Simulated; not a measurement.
# KTaO3 (perovskite): how the settings move a single-point run

Aim: see which settings change the result for KTaO3 (perovskite), by how much, and at what cost.

Computed with an electronic-structure code (reference: DFT PBE, scalar-relativistic, plane waves, PAW, unless a step's input says otherwise).

2 further runs of the same task are left out: 1 that didn't finish, 1 set aside as unsound or not needed. Runs told in other sessions of the task aren't counted.

## (1) Starting point

It takes space group Pm-3m (No. 221, cubic). Conventional cell: a = 4.024 Å, b = 4.024 Å, c = 4.024 Å, α = 90.00°, β = 90.00°, γ = 90.00°. K (site symmetry m-3m) is surrounded by 12 O at 2.85 Å. Ta (site symmetry m-3m) has 6 O at 2.01 Å in its first shell of neighbours. O (site symmetry 4/mmm) is surrounded by 2 Ta at 2.01 Å and 4 K at 2.85 Å.

Coordinates:

```cif
data_structure
_symmetry_space_group_name_H-M 'Pm-3m'
_symmetry_Int_Tables_number 221
_cell_length_a 4.0244
_cell_length_b 4.0244
_cell_length_c 4.0244
_cell_angle_alpha 90.000
_cell_angle_beta 90.000
_cell_angle_gamma 90.000
_cell_volume 65.18
loop_
_atom_site_label
_atom_site_type_symbol
_atom_site_symmetry_multiplicity
_atom_site_Wyckoff_symbol
_atom_site_fract_x
_atom_site_fract_y
_atom_site_fract_z
_atom_site_occupancy
K1 K 1 a 0.00000 0.00000 0.00000 1
Ta1 Ta 1 b 0.50000 0.50000 0.50000 1
O1 O 3 c 0.00000 0.50000 0.50000 1
```

## (2) Baseline

The input, input.yaml:

```yaml
crystal:
  lattice:
    - [4.0244030898, 0.0, 0.0]
    - [0.0, 4.0244030898, 0.0]
    - [0.0, 0.0, 4.0244030898]
  atoms:
    - { symbol: K, position: [0.0, 0.0, 0.0] }
    - { symbol: Ta, position: [0.5, 0.5, 0.5] }
    - { symbol: O, position: [0.0, 0.5, 0.5] }
    - { symbol: O, position: [0.5, 0.5, 0.0] }
    - { symbol: O, position: [0.5, 0.0, 0.5] }
basis:
  ecutwfc: 420
  ecutrho_ratio: 4
kpoints:
  mp_grid: { grid: [8, 8, 8] }
hamiltonian:
  xc: pbe
scf:
  occupations: { method: gaussian, width: 0.05 }
output:
  forces: true
  stress: true
  eigenvalues: true
```

Started as:

```
> dft run input.yaml --threads 4 --pin off --max-ram 7168MiB --backend cpu --events-out ev --progress --plain --runs-dir out
```

Excerpt of the output:

```text
[...]
Basis set: ecut = 420 eV, 1309 PW (Γ), exchange–correlation on 54×54×54 points (8 copies of the dense FFT grid, shifted against one another)
[...]
k-points: 35 of 512
[...]
SCF iter   1: F=—  HF=-13178.228086 eV  |F-HF|=—  |Δ(HF+E_count)|=         —  Δρ=1.04e-3  dr2=2.43e-4  ethr=1.77e-3  ⟨swp⟩=6.1  Hψ=4320  notcnv=0
preconditioner: auto → Resta (q_TF=auto, 2.515 Å⁻¹)  ε∞=4.7  [insulator: Δε(μ)=2.155 eV  Ē_g=13.014 eV  σ=0.050 eV  W_gap=1.00  n_scr=18 (ndim 8)  ℏωp=25.2 eV  f_vac=0.016  D(μ)=0.00/eV (n_scr^D=0)  ε∞_Penn≈4.7]
SCF iter   2: F=—  HF=-13178.228566 eV  |F-HF|=—  |Δ(HF+E_count)|=   4.80e-4  Δρ=5.25e-4  dr2=6.27e-5  ethr=6.08e-7  ⟨swp⟩=2.0  Hψ=1858  notcnv=0
[...]
SCF iter   5: F=-13178.229909 eV  HF=-13178.229909 eV  |F-HF|=1.81e-8  |Δ(HF+E_count)|=   8.12e-7  Δρ=8.61e-6  dr2=6.86e-8  ethr=3.01e-9  ⟨swp⟩=2.0  Hψ=1262  notcnv=0
SCF iter   6: F=-13178.229909 eV  HF=-13178.229909 eV  |F-HF|=1.42e-9  |Δ(HF+E_count)|=   2.61e-9  Δρ=2.42e-6  dr2=3.49e-9  ethr=1.71e-10  ⟨swp⟩=6.1  Hψ=3697  notcnv=0
[...]
SCF converged after 6 iterations
Free energy (F): -13178.229909 eV
[...]
E sigma→0 (E₀):  -13178.229909 eV
Fermi energy:    9.501533 eV
[...]
  P = ⅓ Tr σ = 0.0013 GPa (0.013 kbar)
[...]
```

Wall time 1 s (4 threads of Arm Neoverse V2, shared host); peak memory 0.37 GiB.

## (3) Changed: scf.algorithm direct_min, accuracy medium

input.yaml, as its differences from that of step 2:

```diff
@@ -20,2 +20,3 @@
   occupations: { method: gaussian, width: 0.05 }
+  algorithm: direct_min
 output:
@@ -23,2 +24,6 @@
   stress: true
-  eigenvalues: true
+  write_density: true
+  write_potential: true
+  elf: true
+  volumetric_format: npy
+accuracy: medium
```

Started as:

```
> dft run input.yaml --threads 4 --pin off --max-ram 7168MiB --backend cpu --events-out ev --progress --plain --runs-dir out
```

The log of the run (excerpt; [...] marks lines left out):

```text
Warning: RAYON_NUM_THREADS=4 ignored (pool sized by the plan → 4); use --threads N
[...]
Pseudopotentials: kind: paw
Pseudopotential: K, paw, valence charge 9, recommended cutoff 420 eV (normal), K.paw
Pseudopotential: Ta, paw, valence charge 13, recommended cutoff 420 eV (normal), Ta.paw
Pseudopotential: O, paw, valence charge 6, recommended cutoff 420 eV (normal), O.paw
Functional definition: PBE
[...]
Crystal: 5 atoms, lattice volume = 65.179 Å³
Basis set: ecut = 420 eV, 1309 PW (Γ), exchange–correlation on 54×54×54 points (8 copies of the dense FFT grid, shifted against one another)
Bands: 25, of which v1, the nominal top of the filled ones, is band 20 counted from 1 (19 counted from 0)
Symmetry: 48 space group operations
Space group: Pm-3m (ITA 221), of the structure as read, at distance tolerance 4.0e-5 Å
k-points: 35 of 512
[...]
SCF iter   1: F=—  HF=-13178.228292 eV  |F-HF|=—  |Δ(HF+E_count)|=         —  Δρ=9.82e-4  dr2=1.71e-4  ethr=1.77e-3  ⟨swp⟩=9.2  Hψ=3906  notcnv=2
[...]
SCF iter   5: F=-13178.229909 eV  HF=-13178.229909 eV  |F-HF|=7.89e-10  |Δ(HF+E_count)|=   1.07e-7  Δρ=1.69e-6  dr2=1.01e-9  ethr=4.64e-10  ⟨swp⟩=2.8  Hψ=1621  notcnv=0  defer=1
[...]
SCF converged after 5 iterations
Stability not checked: this state was not tested for a lower state beside it, because a direct minimisation reached the state, and no test of it is asked (direct_minimisation; see scf.lower_state_search)
Free energy (F): -13178.229909 eV
[...]
E sigma→0 (E₀):  -13178.229909 eV
Fermi energy:    9.501519 eV
[...]
--- Forces (eV/Å), atoms counted from 1 ---
  atom   1  K      0.00000000    -0.00000000    -0.00000000
  atom   2  Ta     0.00000000     0.00000000    -0.00000000
  atom   3  O     -0.00000000    -0.00000000    -0.00000000
  atom   4  O      0.00000000    -0.00000000    -0.00000000
  atom   5  O      0.00000000    -0.00000000    -0.00000000
[...]
--- Stress (GPa, compression-positive) ---
        0.001272       0.000000       0.000000
       -0.000000       0.001272       0.000000
        0.000000       0.000000       0.001272
  P = ⅓ Tr σ = 0.0013 GPa (0.013 kbar)
--- Band table (eV; the first three rows and the last of 35) ---
  k-point 0: bands = ["-59.2283", "-25.7109", "-25.7109", "-25.7109", "-18.9090", "-9.0085", "-8.3246", "-8.3246", "-2.4513", "-2.4513", "-2.4513", "6.0054", "6.0054", "6.0054", "7.4108", "7.4108", "7.4108", "7.7995", "7.7995", "7.7995", "10.5822", "10.5822", "10.5822", "14.8436", "14.9290"]
[...]
```

Wall time 3.2 s (4 threads of Arm Neoverse V2, shared host); peak memory 0.44 GiB.

Same state: the changed solver leaves the energy within 0.5 meV/atom.

## (4) Variant: pseudopotentials.kind nc, scf.algorithm density_mixing

input.yaml, as its differences from that of step 2:

```diff
@@ -18,4 +18,6 @@
   xc: pbe
+  pseudopotentials: { kind: nc }
 scf:
   occupations: { method: gaussian, width: 0.05 }
+  algorithm: density_mixing
 output:
@@ -23,2 +25 @@
   stress: true
-  eigenvalues: true
```

Started as:

```
> dft run input.yaml --threads 4 --pin off --max-ram 7168MiB --backend cpu --events-out ev --progress --plain --runs-dir out
```

The log of the run (excerpt; [...] marks lines left out):

```text
Warning: basis.ecutwfc = 420 eV is below the records' recommended 1240 eV, and the density's cutoff is lower with it unless basis.ecutrho_ratio is high enough to keep the records' density cutoff: compare with a run at a higher cutoff
Warning: basis.ecutrho_ratio = 4 (ecutrho = 1680 eV) is below the records' recommended 4960 eV
Warning: RAYON_NUM_THREADS=4 ignored (pool sized by the plan → 4); use --threads N
[...]
Pseudopotentials: kind: nc
Pseudopotential: K, nc, valence charge 9, recommended cutoff 850 eV (normal), K.nc.paw
Pseudopotential: Ta, nc, valence charge 27, recommended cutoff 1000 eV (normal), Ta.nc.paw
Pseudopotential: O, nc, valence charge 6, recommended cutoff 1240 eV (normal), O.nc.paw
[... 1 set-up line as earlier in the session ...]
[...]
Crystal: 5 atoms, lattice volume = 65.179 Å³
Basis set: ecut = 420 eV, 1309 PW (Γ), exchange–correlation on 54×54×54 points (8 copies of the dense FFT grid, shifted against one another)
Bands: 32, of which v1, the nominal top of the filled ones, is band 27 counted from 1 (26 counted from 0)
[... 2 set-up lines as earlier in the session ...]
k-points: 35 of 512
[...]
SCF iter   1: F=—  HF=-10034.519623 eV  |F-HF|=—  |Δ(HF+E_count)|=         —  Δρ=5.66e-1  dr2=6.50e1  ethr=3.10e-3  ⟨swp⟩=8.7  Hψ=5625  notcnv=0
[...]
SCF iter  10: F=-10013.286828 eV  HF=-10013.286828 eV  |F-HF|=4.08e-8  |Δ(HF+E_count)|=   1.21e-5  Δρ=9.39e-6  dr2=5.67e-8  ethr=1.85e-10  ⟨swp⟩=4.1  Hψ=5545  notcnv=0
[...]
SCF converged after 10 iterations
Free energy (F): -10013.286828 eV
[...]
E sigma→0 (E₀):  -10013.286828 eV
Fermi energy:    11.415615 eV
[...]
--- Forces (eV/Å), atoms counted from 1 ---
  atom   1  K     -0.00000000     0.00000000    -0.00000000
  atom   2  Ta     0.00000000     0.00000000     0.00000000
  atom   3  O      0.00000000    -0.00000000    -0.00000000
  atom   4  O      0.00000000     0.00000000     0.00000000
  atom   5  O      0.00000000    -0.00000000     0.00000000
[...]
--- Stress (GPa, compression-positive) ---
       -9.594902       0.000000       0.000000
        0.000000      -9.594902       0.000000
        0.000000       0.000000      -9.594902
  P = ⅓ Tr σ = -9.5949 GPa (-95.949 kbar)
```

Wall time 1.5 s (4 threads of Arm Neoverse V2, shared host); peak memory 0.3 GiB.

After a change of potentials the difference of the totals has no physical meaning; the pressure goes from 0.0 to -9.6 GPa and the gap on the mesh goes from 2.16 to 0.44 eV. The cutoff is far under what these potentials recommend, so these values carry a basis error that can be large. Cost: 10 SCF cycles against 6, 1.5 s against 1 s.

## (5) Changed: mp_grid.grid [12, 12, 12]

input.yaml, as its differences from that of step 2:

```diff
@@ -15,3 +15,3 @@
 kpoints:
-  mp_grid: { grid: [8, 8, 8] }
+  mp_grid: { grid: [12, 12, 12] }
 hamiltonian:
@@ -23,2 +23,5 @@
   stress: true
-  eigenvalues: true
+  write_density: true
+  write_potential: true
+  elf: true
+  volumetric_format: npy
```

Started as:

```
> dft run input.yaml --threads 4 --pin off --max-ram 7168MiB --backend cpu --events-out ev --progress --plain --runs-dir out
```

The log of the run (excerpt; [...] marks lines left out):

```text
Warning: RAYON_NUM_THREADS=4 ignored (pool sized by the plan → 4); use --threads N
[...]
[... 5 set-up lines as earlier in the session ...]
[...]
Crystal: 5 atoms, lattice volume = 65.179 Å³
Basis set: ecut = 420 eV, 1309 PW (Γ), exchange–correlation on 54×54×54 points (8 copies of the dense FFT grid, shifted against one another)
Bands: 25, of which v1, the nominal top of the filled ones, is band 20 counted from 1 (19 counted from 0)
[... 2 set-up lines as earlier in the session ...]
k-points: 84 of 1728
[...]
SCF iter   1: F=—  HF=-13178.228009 eV  |F-HF|=—  |Δ(HF+E_count)|=         —  Δρ=1.05e-3  dr2=2.48e-4  ethr=1.77e-3  ⟨swp⟩=6.1  Hψ=10407  notcnv=0
[...]
SCF iter   6: F=-13178.229825 eV  HF=-13178.229825 eV  |F-HF|=2.29e-10  |Δ(HF+E_count)|=   1.19e-7  Δρ=1.60e-6  dr2=1.57e-9  ethr=2.46e-10  ⟨swp⟩=9.5  Hψ=14567  notcnv=0
[...]
SCF converged after 6 iterations
Free energy (F): -13178.229825 eV
[...]
E sigma→0 (E₀):  -13178.229825 eV
Fermi energy:    9.501676 eV
[...]
--- Forces (eV/Å), atoms counted from 1 ---
  atom   1  K      0.00000000    -0.00000000    -0.00000000
  atom   2  Ta     0.00000000     0.00000000    -0.00000000
  atom   3  O      0.00000000     0.00000000     0.00000000
  atom   4  O      0.00000000     0.00000000     0.00000000
  atom   5  O     -0.00000000    -0.00000000    -0.00000000
[...]
--- Stress (GPa, compression-positive) ---
        0.000599      -0.000000       0.000000
        0.000000       0.000599       0.000000
        0.000000       0.000000       0.000599
  P = ⅓ Tr σ = 0.0006 GPa (0.006 kbar)
--- Band table (eV; the first three rows and the last of 84) ---
[... band rows left out ...]
[...]
```

Run time: 2.8 s. Hardware: 4 threads of Arm Neoverse V2, shared host; peak memory 0.42 GiB.

Changing the k-point mesh hardly moves the energy: 0.0 meV/atom.

## (6) Changed: mixing.algorithm msr1, mixing.beta 0.05, dr2_threshold 1.0e-06

input.yaml, as its differences from that of step 2:

```diff
@@ -20,2 +20,4 @@
   occupations: { method: gaussian, width: 0.05 }
+  mixing: { algorithm: msr1, beta: 0.05 }
+  convergence: { dr2_threshold: 1.0e-06 }
 output:
@@ -23,2 +25 @@
   stress: true
-  eigenvalues: true
```

Started as:

```
> dft run input.yaml --threads 4 --pin off --max-ram 7168MiB --backend cpu --events-out ev --progress --plain --runs-dir out
```

The log of the run (excerpt; [...] marks lines left out):

```text
Warning: scf.convergence.dr2_threshold = 1e-6 eV is looser than this run's default, which is 1e-7 eV or tighter. The error in the forces grows as the threshold's square root, so leave the key out unless less accurate forces are enough
Warning: output.stress: scf.convergence.dr2_threshold = 1e-6 eV is looser than the 5e-10 eV advised for a printed stress (1e-10 eV for each atom of the cell: 5). What an SCF threshold leaves in a stress goes as its square root, and in the free energy as the threshold itself, and one [...]
Warning: RAYON_NUM_THREADS=4 ignored (pool sized by the plan → 4); use --threads N
[...]
[... 5 set-up lines as earlier in the session ...]
[...]
Crystal: 5 atoms, lattice volume = 65.179 Å³
Basis set: ecut = 420 eV, 1309 PW (Γ), exchange–correlation on 54×54×54 points (8 copies of the dense FFT grid, shifted against one another)
Bands: 25, of which v1, the nominal top of the filled ones, is band 20 counted from 1 (19 counted from 0)
[... 2 set-up lines as earlier in the session ...]
k-points: 35 of 512
[...]
SCF iter   1: F=—  HF=-13178.228086 eV  |F-HF|=—  |Δ(HF+E_count)|=         —  Δρ=1.04e-3  dr2=2.43e-4  ethr=1.77e-3  ⟨swp⟩=6.1  Hψ=4320  notcnv=0
[...]
SCF iter   8: F=-13178.229909 eV  HF=-13178.229909 eV  |F-HF|=6.82e-8  |Δ(HF+E_count)|=   2.22e-7  Δρ=1.32e-5  dr2=1.32e-7  ethr=2.50e-9  ⟨swp⟩=4.0  Hψ=2768  notcnv=0
[...]
SCF converged after 8 iterations
Free energy (F): -13178.229909 eV
[...]
E sigma→0 (E₀):  -13178.229909 eV
Fermi energy:    9.501631 eV
[...]
--- Forces (eV/Å), atoms counted from 1 ---
  atom   1  K      0.00000000     0.00000000     0.00000000
  atom   2  Ta     0.00000000    -0.00000000     0.00000000
  atom   3  O      0.00000000     0.00000000     0.00000000
  atom   4  O      0.00000000    -0.00000000    -0.00000000
  atom   5  O     -0.00000000    -0.00000000    -0.00000000
[...]
--- Stress (GPa, compression-positive) ---
        0.001629      -0.000000       0.000000
        0.000000       0.001629      -0.000000
        0.000000      -0.000000       0.001629
  P = ⅓ Tr σ = 0.0016 GPa (0.016 kbar)
```

Wall time 1 s (4 threads of Arm Neoverse V2, shared host); peak memory 0.37 GiB.

The changed mixing and convergence setting doesn't alter the result here (within 0.5 meV/atom). Cost: 8 SCF cycles against 6.

## (7) The same system, input altered

input.yaml, as its differences from that of step 2:

```diff
@@ -18,4 +18,6 @@
   xc: pbe
+  hubbard: { sites: [{ species: Ta, l: d, u_eff: 1.0 }], double_counting: fll }
 scf:
   occupations: { method: gaussian, width: 0.05 }
+  convergence: { dr2_threshold: 0.0001 }
 output:
@@ -23,2 +25 @@
   stress: true
-  eigenvalues: true
```

Started as:

```
> dft run input.yaml --threads 4 --pin off --max-ram 7168MiB --backend cpu --events-out ev --progress --plain --runs-dir out
```

The log of the run (excerpt; [...] marks lines left out):

```text
Warning: scf.convergence.dr2_threshold = 1e-4 eV is looser than this run's default, which is 1e-7 eV or tighter. The error in the forces grows as the threshold's square root, so leave the key out unless less accurate forces are enough
Warning: output.stress: scf.convergence.dr2_threshold = 1e-4 eV is looser than the 5e-10 eV advised for a printed stress (1e-10 eV for each atom of the cell: 5). What an SCF threshold leaves in a stress goes as its square root, and in the free energy as the threshold itself, and one [...]
Warning: RAYON_NUM_THREADS=4 ignored (pool sized by the plan → 4); use --threads N
K: projections on atomic orbitals take those of the free atom [Ne] 3s2 3p6 4s1, of charge +0.00 (hamiltonian.pseudopotentials.projection_atoms); the dataset's partial waves leave at most 2.3e-7 of an orbital's norm unspanned inside its sphere
Ta: projections on atomic orbitals take those of the free atom [Kr 4d10 4f14] 5s2 5p6 5d3 6s2, of charge +0.00 (hamiltonian.pseudopotentials.projection_atoms); the dataset's partial waves leave at most 6.0e-5 of an orbital's norm unspanned inside its sphere
[...]
Bands: 25, of which v1, the nominal top of the filled ones, is band 20 counted from 1 (19 counted from 0)
[... 2 set-up lines as earlier in the session ...]
k-points: 35 of 512
[...]
SCF iter   1: F=—  HF=-13177.818246 eV  |F-HF|=—  |Δ(HF+E_count)|=         —  Δρ=5.81e-2  dr2=2.28e0  ethr=3.10e-3  ⟨swp⟩=6.7  Hψ=4414  notcnv=0
[...]
SCF iter   7: F=-13177.196610 eV  HF=-13177.196610 eV  |F-HF|=3.84e-7  |Δ(HF+E_count)|=   4.32e-6  Δρ=2.24e-5  dr2=3.42e-7  ethr=2.73e-8  ⟨swp⟩=3.6  Hψ=2425  notcnv=0
[...]
SCF converged after 7 iterations
Free energy (F): -13177.196610 eV
[...]
E sigma→0 (E₀):  -13177.196610 eV
Fermi energy:    9.603538 eV
[...]
--- Forces (eV/Å), atoms counted from 1 ---
  atom   1  K     -0.00000000     0.00000000    -0.00000000
  atom   2  Ta     0.00000000    -0.00000000     0.00000000
  atom   3  O      0.00000000    -0.00000000     0.00000000
  atom   4  O      0.00000000     0.00000000    -0.00000000
  atom   5  O      0.00000000    -0.00000000    -0.00000000
[...]
--- Stress (GPa, compression-positive) ---
        0.235866      -0.000000       0.000000
        0.000000       0.235866      -0.000000
        0.000000      -0.000000       0.235866
  P = ⅓ Tr σ = 0.2359 GPa (2.359 kbar)
Occupation matrices written to <dir>
```

Run time: 1.5 s. Hardware: 4 threads of Arm Neoverse V2, shared host; peak memory 0.41 GiB.

## (8) Checking the result

The program finished normally, with warnings (force scf threshold loose, stress scf threshold loose). Its log warns: «scf.convergence.dr2_threshold = 1e-4 eV is looser than this run's default, which is 1e-7 eV or tighter. The error in the forces grows as the threshold's square root ...»

The threshold asked is loose, but the program put off the close and ended at dr2 = 3.4e-7, so little accuracy was lost here.

The way back: delete scf.convergence.dr2_threshold (the default then holds).

Changing the Hubbard U, double counting of the Hubbard term and convergence setting moves the energy by +206.7 meV/atom, and the gap on the mesh goes from 2.16 to 2.27 eV. The U term adds an energy of its own, so the shift says nothing about which run is better. Cost: 7 SCF cycles against 6, 1.5 s against 1 s.

## (9) Side by side

```
                                                                                                  run     ending                                                     energy change  pressure (GPa)  gap (eV)  force (eV/Å)  cycles   time
                                                                                            reference  converged                                                                 0             0.0      2.16          0.00       6    1 s
                                                         1: scf.algorithm direct_min, accuracy medium  converged                                                      0.0 meV/atom             0.0      2.16          0.00       5  3.2 s
                                            2: pseudopotentials.kind nc, scf.algorithm density_mixing  converged                                                    not comparable            -9.6      0.44          0.00      10  1.5 s
                                                                         3: mp_grid.grid [12, 12, 12]  converged                                                      0.0 meV/atom             0.0      2.16          0.00       6  2.8 s
                                    4: mixing.algorithm msr1, mixing.beta 0.05, dr2_threshold 1.0e-06  converged                                                      0.0 meV/atom             0.0      2.16          0.00       8    1 s
5: hubbard.sites [{species: Ta, l: d, u_eff: 1.0}], hubbard.double_counting fll, dr2_threshold 0.0001  converged  +206.7 meV/atom (Hubbard term changed: no physical gain or loss)             0.2      2.27          0.00       7  1.5 s
```

Times don't compare one to one where runs were asked for different outputs or read a saved state (see the inputs); cycles may leave out searches for a lower state.

Residual by cycle in the longest SCF loop of each run; runs are numbered as in the table. The quantity is the density residual dr2, in eV.

```
cycle  reference   run 1    run 2   run 3   run 4    run 5
    1     2.4e-4  1.7e-4       65  2.5e-4  2.4e-4     2.28
    2     6.3e-5  4.8e-5     10.8  6.4e-5  1.7e-4    0.554
    3     1.5e-5  2.2e-5     4.27  1.5e-5  6.8e-5    0.142
    4     1.2e-6  3.2e-7    0.155  2.3e-6  3.0e-5  0.00872
    5     6.9e-8  1.0e-9  0.00884  9.9e-8  1.6e-5   2.6e-4
    6     3.5e-9       -   2.4e-4  1.6e-9  9.6e-6   1.1e-5
    7          -       -   6.6e-6       -  1.5e-6   3.4e-7
    8          -       -   9.3e-5       -  1.3e-7        -
    9          -       -   5.9e-5       -       -        -
   10          -       -   5.7e-8       -       -        -
```

What this shows: Of the converged runs whose energies compare with the reference's, none moves it noticeably. Run 2 ran under the cutoff that the potentials recommend, as the log warns, so basis error is mixed into its values, and swamps them where the cutoff is far short. A changed U is a change of model: its shifts are not errors of convergence. The gap of the reference lacks spin-orbit coupling, though the cell holds Ta.
